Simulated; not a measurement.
**LiB6: one candidate of a structure search**

Aim: relax a trial structure of LiB6 and see where it ends.

Computed with an electronic-structure code (DFT PBE+D3(BJ), scalar-relativistic, plane waves, PAW, unless a step's input says otherwise).

## Step 1: The system as given

The structure is hexagonal, space group P6_3/m (No. 176). The conventional cell has a = 4.702 Å, b = 4.702 Å, c = 4.853 Å, α = 90.00°, β = 90.00°, γ = 120.00°. Li (site symmetry -6) has 12 B at 1.96 to 2.00 Å in its first shell of neighbours. B (site symmetry 1) is surrounded by 3 B at 1.57 Å and 2 Li at 1.96 to 2.00 Å.

Structure file:

```
Li B
1.0
     4.70180    0.00000    0.00000
    -2.35090    4.07188    0.00000
     0.00000    0.00000    4.85289
Li B
2 12
Direct
  0.66667 0.33333 0.25000
  0.33333 0.66667 0.75000
  0.00000 0.33333 0.99390
  0.66667 0.66667 0.99390
  0.33333 0.00000 0.99390
  0.33333 0.33333 0.00610
  0.00000 0.66667 0.00610
  0.66667 0.00000 0.00610
  0.33333 0.33333 0.49390
  0.00000 0.66667 0.49390
  0.66667 0.00000 0.49390
  0.00000 0.33333 0.50610
  0.66667 0.66667 0.50610
  0.33333 0.00000 0.50610
```

Recipe of the guess: Li between sheets of the C type, stage 1 (P6_3/m, No. 176). Its size is a rough estimate.

## Step 2: Probe: one point on a coarse mesh

input.yaml

```yaml
crystal:
  lattice:
    - [4.70179832, 0.0, 0.0]
    - [-2.35089916, 4.07187679, 0.0]
    - [0.0, 0.0, 4.85288708]
  atoms:
    - { symbol: Li, position: [0.66666667, 0.33333333, 0.25] }
    - { symbol: Li, position: [0.33333333, 0.66666667, 0.75] }
    - { symbol: B, position: [0.0, 0.33333333, 0.99390162] }
    - { symbol: B, position: [0.66666667, 0.66666667, 0.99390162] }
    - { symbol: B, position: [0.33333333, 0.0, 0.99390162] }
    - { symbol: B, position: [0.33333333, 0.33333333, 0.00609838] }
    - { symbol: B, position: [0.0, 0.66666667, 0.00609838] }
    - { symbol: B, position: [0.66666667, 0.0, 0.00609838] }
    - { symbol: B, position: [0.33333333, 0.33333333, 0.49390162] }
    - { symbol: B, position: [0.0, 0.66666667, 0.49390162] }
    - { symbol: B, position: [0.66666667, 0.0, 0.49390162] }
    - { symbol: B, position: [0.0, 0.33333333, 0.50609838] }
    - { symbol: B, position: [0.66666667, 0.66666667, 0.50609838] }
    - { symbol: B, position: [0.33333333, 0.0, 0.50609838] }
basis:
  ecutwfc: 420
kpoints:
  mp_grid: { grid: [6, 6, 4] }
hamiltonian:
  xc: pbe
  dispersion: d3bj
scf:
  occupations: { method: gaussian, width: 0.1 }
  lower_state_search: "off"
output:
  forces: true
  stress: true
  eigenvalues: true
```

Started as:

```sh
$ dft run input.yaml --threads 1 --pin off --max-ram 2560MiB --backend cpu --events-out ev --progress --plain --runs-dir out
```

What it wrote, cut to the lines that bear on the results:

```text
[...]
SCF converged after 6 iterations
Free energy (F): -2270.031520 eV
[...]
E sigma→0 (E₀):  -2270.027031 eV
Entropy (-TS):   -0.008977 eV (-0.641 meV/atom)
Fermi energy:    8.755006 eV
[...]
--- Forces (eV/Å), atoms counted from 1 ---
  atom   1  Li    -0.00000000    -0.00000000     0.00000000
  atom   2  Li     0.00000000     0.00000000     0.00000000
  atom   3  B      0.20247651    -0.65887481     0.01478640
  atom   4  B      0.46936406     0.50478721     0.01478640
  atom   5  B     -0.67184058     0.15408760     0.01478640
  atom   6  B     -0.46936406    -0.50478721    -0.01478640
  atom   7  B     -0.20247651     0.65887481    -0.01478640
  atom   8  B      0.67184058    -0.15408760    -0.01478640
[...]
--- Stress (GPa, compression-positive) ---
       92.747187       0.000000       0.000000
       -0.000000      92.747187       0.000000
        0.000000       0.000000       3.181103
  P = ⅓ Tr σ = 62.8918 GPa (628.918 kbar)
--- Band table (eV; the first three rows and the last of 24) ---
[...]
```

Wall time 9.2 s (1 thread of Arm Neoverse N1, shared host); peak memory 0.35 GiB.

Read-out: pressure 62.9 GPa, largest force 0.69 eV/Å, gap on this mesh none (metal). A guess like this is first relaxed loosely on the coarse mesh.

## Step 3: Rough relaxation on the coarse mesh

input.yaml, as its differences from that of step 2:

```diff
@@ -34 +34,6 @@
   eigenvalues: true
+relax:
+  adjacent_minimum: "off"
+  f_tol: 0.04
+  max_steps: 70
+  cell: { stress_tol: 0.4 }
```

Started as:

```sh
$ dft run input.yaml --threads 1 --pin off --max-ram 2560MiB --backend cpu --events-out ev --progress --plain --runs-dir out
```

What it wrote:

```text
Warning: RAYON_NUM_THREADS=1 ignored (pool sized by the plan → 1); use --threads N
Engine: dft, aarch64-unknown-linux-gnu
Pseudopotentials: kind: paw
Pseudopotential: Li, paw, valence charge 3, recommended cutoff 420 eV (normal), Li.paw
Pseudopotential: B, paw, valence charge 3, recommended cutoff 420 eV (normal), B.paw
Functional definition: PBE
  parameter kappa = 0.804
  parameter beta = 0.06672455060314922
  exchange = pbe_x(kappa = kappa, mu = beta*pi^2/3)
  correlation = pbe_c(beta = beta)
Crystal: 14 atoms, lattice volume = 92.909 Å³
Basis set: ecut = 420 eV, 1811 PW (Γ), exchange–correlation on 64×64×72 points (8 copies of the dense FFT grid, shifted against one another)
Bands: 35, of which v1, the nominal top of the filled ones, is band 21 counted from 1 (20 counted from 0)
Symmetry: 12 space group operations
Space group: P63/m (ITA 176), of the structure as read, at distance tolerance 4.5e-5 Å
k-points: 24 of 144
Non-local potential: Li, projectors of the file, l = 0: 3, l = 1: 2, l = 2: 1
Non-local potential: B, projectors of the file, l = 0: 2, l = 1: 2, l = 2: 1
PAW form: soft (Blöchl's): semilocal exchange-correlation on the pseudo side does not see the compensation charge
PAW one-centre angular grid: Li, 110 points (default); XC on 64 Gauss nodes
PAW one-centre angular grid: B, 110 points (default); XC on 64 Gauss nodes
Initial density: superposition of atomic densities (neutral atoms: chi_scale 0, normalization atom), corrected by the library's trained network
Initial wavefunctions: pseudopotential atomic-orbital guess
Functional: x = pbe(κ = 0.804, μ = 0.2195149727645171), c = pbe(β = 0.06672455060314922)
SCF iter   1: F=—  HF=-2270.044737 eV  |F-HF|=—  |Δ(HF+E_count)|=         —  Δρ=6.03e-3  dr2=5.07e-2  ethr=1.77e-3  ⟨swp⟩=6.9  Hψ=4106  notcnv=0  defer=69
preconditioner: auto → Resta (q_TF=auto, 2.390 Å⁻¹)  ε∞=5.4  [insulator: Δε(μ)=0.143 eV  Ē_g=11.328 eV  σ=0.100 eV  W_gap=0.67  n_scr=20 (ndim 8)  ℏωp=23.7 eV  f_vac=0.000  D(μ)=1.80/eV (n_scr^D=8)  ε∞_Penn≈5.4]
SCF iter   2: F=—  HF=-2270.035187 eV  |F-HF|=—  |Δ(HF+E_count)|=   9.55e-3  Δρ=3.47e-3  dr2=1.58e-2  ethr=1.21e-4  ⟨swp⟩=1.0  Hψ=1032  notcnv=0  defer=80
SCF iter   3: F=—  HF=-2270.031504 eV  |F-HF|=—  |Δ(HF+E_count)|=   3.68e-3  Δρ=5.01e-4  dr2=1.46e-4  ethr=3.77e-5  ⟨swp⟩=2.0  Hψ=1084  notcnv=0  defer=80
SCF iter   4: F=—  HF=-2270.031521 eV  |F-HF|=—  |Δ(HF+E_count)|=   1.71e-5  Δρ=5.92e-5  dr2=3.26e-6  ethr=3.47e-7  ⟨swp⟩=2.6  Hψ=1178  notcnv=0  defer=80
SCF iter   5: F=—  HF=-2270.031520 eV  |F-HF|=—  |Δ(HF+E_count)|=   1.50e-6  Δρ=1.67e-5  dr2=1.79e-7  ethr=7.76e-9  ⟨swp⟩=2.2  Hψ=1092  notcnv=0  defer=80
SCF iter   6: F=-2270.031520 eV  HF=-2270.031520 eV  |F-HF|=1.51e-8  |Δ(HF+E_count)|=   2.27e-7  Δρ=3.66e-6  dr2=1.15e-8  ethr=2.38e-10  ⟨swp⟩=11.9  Hψ=4412  notcnv=0
SCF 1 converged in 6 iterations: F = -2270.031520 eV  dr2 = 1.15e-8
relax step   1: F+E_penalty+E_count = -2270.03151975 eV  Δ(F+E_penalty+E_count) = +0.000e0 eV  max|allowed force component| = 6.718e-1 eV/Å  Δτ_max = 0.0000 Å  P = +62.892 GPa  Ω = 92.909 Å³  (6 SCF iters, dr2 threshold 1.00e-7 eV, accepted)
Crystal: 14 atoms, lattice volume = 100.225 Å³
Basis set: ecut = 420 eV, 1953 PW (Γ), exchange–correlation on 64×64×72 points (8 copies of the dense FFT grid, shifted against one another)
Initial density: handed on by an earlier stage of this run
Initial wavefunctions: those handed on with the density
iter 1 solved again at ethr=9.04e-4 eV; its pass at ethr=3.10e-3 eV (dr2=3.80e-1 eV) is discarded
SCF iter   1: F=—  HF=-2273.931015 eV  |F-HF|=—  |Δ(HF+E_count)|=         —  Δρ=1.97e-2  dr2=3.82e-1  ethr=9.04e-4  ⟨swp⟩=2.9  Hψ=4188  notcnv=0
preconditioner: auto → Kerker (q_TF=auto, 2.360 Å⁻¹)  [metal: Δε(μ)=0.076 eV  Ē_g=10.794 eV  σ=0.100 eV  W_gap=0.39  n_scr=20 (ndim 8)  ℏωp=22.9 eV  f_vac=0.000  D(μ)=3.43/eV (n_scr^D=20)]
SCF iter   2: F=—  HF=-2273.838305 eV  |F-HF|=—  |Δ(HF+E_count)|=   9.27e-2  Δρ=1.14e-2  dr2=1.38e-1  ethr=9.04e-4  ⟨swp⟩=1.1  Hψ=843  notcnv=0
preconditioner: auto → Resta (q_TF=auto, 2.360 Å⁻¹)  ε∞=5.5  [insulator: Δε(μ)=0.117 eV  Ē_g=10.808 eV  σ=0.100 eV  W_gap=0.59  n_scr=20 (ndim 8)  ℏωp=22.9 eV  f_vac=0.000  D(μ)=3.49/eV (n_scr^D=20)  ε∞_Penn≈5.5]
SCF iter   3: F=—  HF=-2273.790629 eV  |F-HF|=—  |Δ(HF+E_count)|=   4.77e-2  Δρ=1.46e-3  dr2=2.34e-3  ethr=3.29e-4  ⟨swp⟩=2.7  Hψ=1618  notcnv=0  defer=2
SCF iter   4: F=—  HF=-2273.791992 eV  |F-HF|=—  |Δ(HF+E_count)|=   1.36e-3  Δρ=2.45e-4  dr2=4.84e-5  ethr=5.57e-6  ⟨swp⟩=2.0  Hψ=1295  notcnv=0  defer=2
SCF iter   5: F=—  HF=-2273.792054 eV  |F-HF|=—  |Δ(HF+E_count)|=   6.18e-5  Δρ=5.20e-5  dr2=2.55e-6  ethr=1.15e-7  ⟨swp⟩=2.0  Hψ=1250  notcnv=0  defer=2
SCF iter   6: F=-2273.792059 eV  HF=-2273.792059 eV  |F-HF|=1.15e-7  |Δ(HF+E_count)|=   4.73e-6  Δρ=1.00e-5  dr2=6.62e-8  ethr=3.33e-9  ⟨swp⟩=8.5  Hψ=4180  notcnv=0
SCF 2 converged in 6 iterations: F = -2273.792059 eV  dr2 = 6.62e-8
relax step   2: F+E_penalty+E_count = -2273.79205906 eV  Δ(F+E_penalty+E_count) = -3.761e0 eV  max|allowed force component| = 5.052e-1 eV/Å  Δτ_max = 0.0095 Å  P = +28.006 GPa  Ω = 100.225 Å³  energy of the carried Pulay correction = -1.435e-2 eV  (6 SCF iters, dr2 threshold 1.40e-6 eV, accepted)
Crystal: 14 atoms, lattice volume = 105.591 Å³
Basis set: ecut = 420 eV, 2085 PW (Γ), exchange–correlation on 64×64×72 points (8 copies of the dense FFT grid, shifted against one another)
iter 1 solved again at ethr=5.99e-4 eV; its pass at ethr=3.10e-3 eV (dr2=2.51e-1 eV) is discarded
SCF iter   1: F=—  HF=-2275.392935 eV  |F-HF|=—  |Δ(HF+E_count)|=         —  Δρ=1.59e-2  dr2=2.54e-1  ethr=5.99e-4  ⟨swp⟩=2.7  Hψ=4256  notcnv=0
preconditioner: auto → Kerker (q_TF=auto, 2.340 Å⁻¹)  [metal: Δε(μ)=0.017 eV  Ē_g=10.447 eV  σ=0.100 eV  W_gap=0.10  n_scr=20 (ndim 8)  ℏωp=22.3 eV  f_vac=0.000  D(μ)=5.06/eV (n_scr^D=46)]
SCF iter   2: F=—  HF=-2275.333197 eV  |F-HF|=—  |Δ(HF+E_count)|=   5.97e-2  Δρ=9.02e-3  dr2=8.81e-2  ethr=5.99e-4  ⟨swp⟩=1.0  Hψ=849  notcnv=0
SCF iter   3: F=—  HF=-2275.303506 eV  |F-HF|=—  |Δ(HF+E_count)|=   2.97e-2  Δρ=1.16e-3  dr2=1.69e-3  ethr=2.10e-4  ⟨swp⟩=2.5  Hψ=1319  notcnv=0
SCF iter   4: F=—  HF=-2275.303970 eV  |F-HF|=—  |Δ(HF+E_count)|=   4.64e-4  Δρ=4.14e-4  dr2=2.52e-4  ethr=4.03e-6  ⟨swp⟩=3.0  Hψ=1323  notcnv=0
SCF iter   5: F=—  HF=-2275.304121 eV  |F-HF|=—  |Δ(HF+E_count)|=   1.51e-4  Δρ=1.21e-4  dr2=1.71e-5  ethr=5.99e-7  ⟨swp⟩=2.2  Hψ=1264  notcnv=0
SCF iter   6: F=-2275.304133 eV  HF=-2275.304132 eV  |F-HF|=2.70e-7  |Δ(HF+E_count)|=   1.19e-5  Δρ=2.20e-5  dr2=4.65e-7  ethr=3.33e-9  ⟨swp⟩=6.7  Hψ=4643  notcnv=0
SCF 3 converged in 6 iterations: F = -2275.304133 eV  dr2 = 4.65e-7
relax step   3: F+E_penalty+E_count = -2275.30413277 eV  Δ(F+E_penalty+E_count) = -1.512e0 eV  max|allowed force component| = 2.581e-1 eV/Å  Δτ_max = 0.0180 Å  P = +6.075 GPa  Ω = 105.591 Å³  energy of the carried Pulay correction = -2.420e-2 eV  (6 SCF iters, dr2 threshold 1.40e-6 eV, accepted)
[... 13 lines left out ...]
relax step   4: F+E_penalty+E_count = -2275.71586179 eV  Δ(F+E_penalty+E_count) = -4.117e-1 eV  max|allowed force component| = 2.686e-2 eV/Å  Δτ_max = 0.0171 Å  P = -1.031 GPa  Ω = 104.789 Å³  energy of the carried Pulay correction = -2.276e-2 eV  (6 SCF iters, dr2 threshold 1.40e-6 eV, accepted)
[... 9 lines left out ...]
relax step   5: F+E_penalty+E_count = -2275.72715503 eV  Δ(F+E_penalty+E_count) = -1.129e-2 eV  max|allowed force component| = 6.543e-2 eV/Å  Δτ_max = 0.0036 Å  P = -1.540 GPa  Ω = 103.295 Å³  energy of the carried Pulay correction = -2.005e-2 eV  (5 SCF iters, dr2 threshold 1.40e-6 eV, accepted)
[... 10 lines left out ...]
relax step   6: F+E_penalty+E_count = -2275.73540470 eV  Δ(F+E_penalty+E_count) = -8.250e-3 eV  max|allowed force component| = 2.755e-2 eV/Å  Δτ_max = 0.0062 Å  P = +1.715 GPa  Ω = 101.962 Å³  energy of the carried Pulay correction = -1.759e-2 eV  (5 SCF iters, dr2 threshold 1.40e-6 eV, accepted)
[... 10 lines left out ...]
relax step   7: F+E_penalty+E_count = -2275.73859116 eV  Δ(F+E_penalty+E_count) = -3.186e-3 eV  max|allowed force component| = 1.604e-2 eV/Å  Δτ_max = 0.0024 Å  P = -0.183 GPa  Ω = 102.941 Å³  energy of the carried Pulay correction = -1.940e-2 eV  (5 SCF iters, dr2 threshold 1.40e-6 eV, accepted)
[... 10 lines left out ...]
relax step   8: F+E_penalty+E_count = -2275.84962045 eV  Δ(F+E_penalty+E_count) = -1.110e-1 eV  max|allowed force component| = 5.543e-3 eV/Å  Δτ_max = 0.0000 Å  P = +0.782 GPa  Ω = 102.941 Å³  stress off target by 1.08e0 GPa  SCF on the basis re-selected at this cell (its energy is not comparable with the rows above)  (5 SCF iters)
[... 10 lines left out ...]
relax step   9: F+E_penalty+E_count = -2275.85008041 eV  Δ(F+E_penalty+E_count) = -4.600e-4 eV  max|allowed force component| = 4.043e-3 eV/Å  Δτ_max = 0.0006 Å  P = +0.051 GPa  Ω = 103.299 Å³  energy of the carried Pulay correction = -6.750e-4 eV  (4 SCF iters, dr2 threshold 1.40e-6 eV, accepted)
iter 1 solved again at ethr=2.12e-8 eV; its pass at ethr=3.10e-3 eV (dr2=8.90e-6 eV) is discarded
SCF iter   1: F=—  HF=-2275.850712 eV  |F-HF|=—  |Δ(HF+E_count)|=         —  Δρ=2.22e-5  dr2=8.73e-8  ethr=2.12e-8  ⟨swp⟩=4.1  Hψ=6398  notcnv=0  defer=1
preconditioner: auto → Kerker (q_TF=auto, 2.348 Å⁻¹)  [metal: Δε(μ)=0.026 eV  Ē_g=10.613 eV  σ=0.100 eV  W_gap=0.14  n_scr=20 (ndim 8)  ℏωp=22.5 eV  f_vac=0.000  D(μ)=4.53/eV (n_scr^D=44)]
SCF iter   2: F=—  HF=-2275.850768 eV  |F-HF|=—  |Δ(HF+E_count)|=   5.56e-5  Δρ=1.20e-5  dr2=3.76e-8  ethr=2.08e-10  ⟨swp⟩=2.0  Hψ=1295  notcnv=0  defer=1
SCF iter   3: F=-2275.850768 eV  HF=-2275.850768 eV  |F-HF|=8.46e-9  |Δ(HF+E_count)|=   4.25e-7  Δρ=1.84e-6  dr2=2.41e-9  ethr=2.13e-11  ⟨swp⟩=7.4  Hψ=3473  notcnv=0
SCF 10 converged in 3 iterations: F = -2275.850768 eV  dr2 = 2.41e-9
relax step  10: F+E_penalty+E_count = -2275.85076817 eV  Δ(F+E_penalty+E_count) = -6.878e-4 eV  max|allowed force component| = 4.034e-3 eV/Å  Δτ_max = 0.0000 Å  P = +0.051 GPa  Ω = 103.299 Å³  stress off target by 8.58e-2 GPa  SCF on the basis re-selected at this cell (its energy is not comparable with the rows above)  (3 SCF iters)
basis re-selected at this cell: Δ(F+E_penalty+E_count) = -6.878e-4 eV, ΔP = +0.000 GPa vs the last step (what re-selecting the basis moved, of the pressure what is left beyond the Pulay correction that the steps carried, after the strain that the cell walked since its last selection, with what the two solves' SCF thresholds leave and, on support functions, any second-order correction that the steps lacked; it is no measure of the basis error at this ecutwfc). This SCF's stress stands 8.58e-2 GPa from its target on what of the cell is left free (relax.cell.stress_tol is 4.00e-1 GPa) and its largest allowed force component is 4.03e-3 eV/Å (relax.f_tol is 4.00e-2 eV/Å): within both
SCF converged after 3 iterations
Free energy (F): -2275.850768 eV
Harris-Foulkes:  -2275.850768 eV  (|F-HF|=8.46e-9)
Internal energy: -2275.828108 eV  (E = F + TS)
E sigma→0 (E₀):  -2275.839438 eV
Entropy (-TS):   -0.022660 eV (-1.619 meV/atom)
Fermi energy:    7.990228 eV
--- Per-component energies (eV) ---
  E_band       = -39.274065
  E_kinetic    = 613.098166
  E_local      = -422.096928  (includes V_loc(G=0)·N_el)
  E_nonlocal   = 83.640759
  E_hartree    = 112.658401
  E_xc         = -404.265730
  E_vxc        = -481.810178  (∫ρ·V_xc dr)
  E_paw        = -985.316210  (= ΣΔE_a)
  E_vpaw       = -57.423404  (= ΣTr[D̂ρ^β])
  E_aug_tail   = 0.000019  (compensation charges beyond the density's cutoff)
  E_ewald      = -1270.359846
  E_disp       = -3.186741  (pairwise vdW)
  E_smearing   = -0.022660  (= −TS)
  E_closure    = -0.000000  (closes the sum)
  Σ components = -2275.850768   (vs F -2275.850768, Δ=0.00e0)
--- Forces (eV/Å), atoms counted from 1 ---
  atom   1  Li     0.00000000    -0.00000000    -0.00000000
  atom   2  Li     0.00000000     0.00000000     0.00000000
  atom   3  B     -0.00239852    -0.00143608    -0.00403411
  atom   4  B      0.00244294    -0.00135914    -0.00403411
  atom   5  B     -0.00004442     0.00279522    -0.00403411
  atom   6  B     -0.00244294     0.00135914     0.00403411
  atom   7  B      0.00239852     0.00143608     0.00403411
  atom   8  B      0.00004442    -0.00279522     0.00403411
  atom   9  B     -0.00244294     0.00135914    -0.00403411
  atom  10  B      0.00239852     0.00143608    -0.00403411
  atom  11  B      0.00004442    -0.00279522    -0.00403411
  atom  12  B     -0.00239852    -0.00143608     0.00403411
  atom  13  B      0.00244294    -0.00135914     0.00403411
  atom  14  B     -0.00004442     0.00279522     0.00403411
  max |Σ_I F_I| component: 1.46e-17 eV/Å
--- Stress (GPa, compression-positive) ---
        0.085836       0.000000       0.000000
       -0.000000       0.085836       0.000000
        0.000000       0.000000      -0.018237
  P = ⅓ Tr σ = 0.0511 GPa (0.511 kbar)
--- Band table (eV; the first three rows and the last of 24) ---
  k-point 0: bands = ["-36.3120", "-36.3085", "-5.3047", "-0.9973", "-0.9973", "-0.7838", "-0.7838", "0.7903", "1.3039", "1.9224", "2.1074", "5.0944", "5.1077", "5.1077", "5.2161", "5.2161", "5.6526", "5.6526", "5.6645", "5.6645", "5.7657", "7.2677", "7.2677", "10.4876", "10.4876", "13.3924", "13.3924", "13.8075", "14.4132", "15.9481", "16.5300", "16.5943", "17.7696", "17.7696", "17.8239"]
  k-point 1: bands = ["-36.3114", "-36.3089", "-4.9125", "-1.7526", "-0.5983", "-0.5983", "-0.3964", "-0.3964", "2.2895", "2.4063", "2.6448", "2.6448", "2.7683", "2.7683", "4.4995", "4.5013", "5.0879", "7.5866", "7.5866", "8.7869", "8.7869", "8.7940", "8.7940", "9.8532", "9.8532", "13.6215", "13.8148", "13.8148", "13.9012", "14.3294", "16.1731", "16.1731", "16.4601", "16.4601", "16.8274"]
  k-point 2: bands = ["-36.3101", "-36.3101", "-3.7313", "-3.7313", "0.4474", "0.4474", "0.4474", "0.4474", "0.9913", "0.9913", "0.9913", "0.9913", "3.0487", "3.0487", "3.6791", "3.6791", "8.5814", "8.5814", "8.5814", "8.5814", "8.9733", "8.9733", "12.5022", "12.5022", "12.5022", "12.5022", "12.7368", "12.7368", "12.7368", "12.7368", "14.1190", "14.1190", "15.0540", "15.0540", "15.0540"]
  k-point 23: bands = ["-36.3101", "-36.3101", "-2.2359", "-2.2359", "-2.1839", "-2.1839", "-1.7674", "-1.7674", "2.8793", "2.8793", "3.2515", "3.2515", "3.5187", "3.5187", "6.1416", "6.1416", "6.5257", "6.5257", "6.8059", "6.8059", "9.9753", "9.9753", "10.3676", "10.3676", "10.5714", "10.5714", "12.9287", "12.9287", "12.9406", "12.9406", "13.2462", "13.2462", "16.8168", "16.8168", "16.8461"]
--- Relaxed structure (8 steps of the walk, 8 accepted, 2 SCFs on fresh bases) ---
  F+E_penalty+E_count = -2275.85076817 eV   max|allowed force component| = 4.034e-3 eV/Å   (the final SCF, on the basis selected at the relaxed cell)
  cell:  # Å, volume = 103.2990 Å³
    - [5.2804846125616045, -5.0035942956226744e-18, 8.73041562614278e-33]
    - [-2.6402423062808023, 4.5730338187711785, -4.36520781307139e-33]
    - [9.010960977970677e-33, 1.375719233277966e-34, 4.277773407874021]
  atoms:
    - { symbol: Li, position: [0.6666666666666666, 0.3333333333333333, 0.24999999999999997] }
    - { symbol: Li, position: [0.3333333333333333, 0.6666666666666666, 0.7499999999999998] }
    - { symbol: B, position: [0.000226677126165864, 0.3278439367940534, 1.000322471001589] }
    - { symbol: B, position: [0.6721560632059467, 0.6723827403321125, 1.000322471001589] }
    - { symbol: B, position: [0.32761725966788746, -0.00022667712616582624, 1.000322471001589] }
    - { symbol: B, position: [0.32784393679405344, 0.32761725966788763, -0.00032247100158884354] }
    - { symbol: B, position: [-0.00022667712616575297, 0.6721560632059467, -0.00032247100158884425] }
    - { symbol: B, position: [0.6723827403321124, 0.00022667712616582624, -0.00032247100158884425] }
    - { symbol: B, position: [0.32784393679405344, 0.32761725966788763, 0.5003224710015887] }
    - { symbol: B, position: [-0.00022667712616575297, 0.6721560632059467, 0.5003224710015887] }
    - { symbol: B, position: [0.6723827403321124, 0.00022667712616582624, 0.5003224710015887] }
    - { symbol: B, position: [0.000226677126165864, 0.3278439367940534, 0.49967752899841117] }
    - { symbol: B, position: [0.6721560632059467, 0.6723827403321125, 0.49967752899841117] }
    - { symbol: B, position: [0.32761725966788746, -0.00022667712616582624, 0.49967752899841117] }
```

Run time: 1.8 min. Hardware: 1 thread of Arm Neoverse N1, shared host; peak memory 0.38 GiB.

The steps of the relaxation:

| step | energy from step 1 (eV/cell) | largest force component (eV/Å) | pressure (GPa) | volume (Å³) |
| --- | --- | --- | --- | --- |
| 1 | 0.0000 | 0.6718 | 62.89 | 92.91 |
| 2 | -3.7605 | 0.5052 | 28.01 | 100.23 |
| 3 | -5.2726 | 0.2581 | 6.07 | 105.59 |
| 4 | -5.6843 | 0.0269 | -1.03 | 104.79 |
| 5 | -5.6956 | 0.0654 | -1.54 | 103.30 |
| 6 | -5.7039 | 0.0275 | 1.71 | 101.96 |
| 7 | -5.7071 | 0.0160 | -0.18 | 102.94 |
| 8 | -5.8181 | 0.0055 | 0.78 | 102.94 |
| 9 | -5.8186 | 0.0040 | 0.05 | 103.30 |
| 10 | -5.8192 | 0.0040 | 0.05 | 103.30 |

Step 1 is the start. Steps 8, 10 each repeat the geometry before them on a plane-wave basis chosen anew, so the energy can jump there without any move.

|  | before | after | change |
| --- | --- | --- | --- |
| a (Å) | 4.702 | 5.280 | +12.3 % |
| b (Å) | 4.702 | 5.280 | +12.3 % |
| c (Å) | 4.853 | 4.278 | -11.9 % |
| volume (Å³/atom) | 6.64 | 7.38 | +11.2 % |
| shortest distance (Å) | 1.568 | 1.731 | +10.3 % |
| space group (0.01 Å) | P6_3/m | P6_3/mmc | changed |

The run keeps the 12 symmetry operations of the start, so it could not have lowered the symmetry.

[end of part 1 of 2]
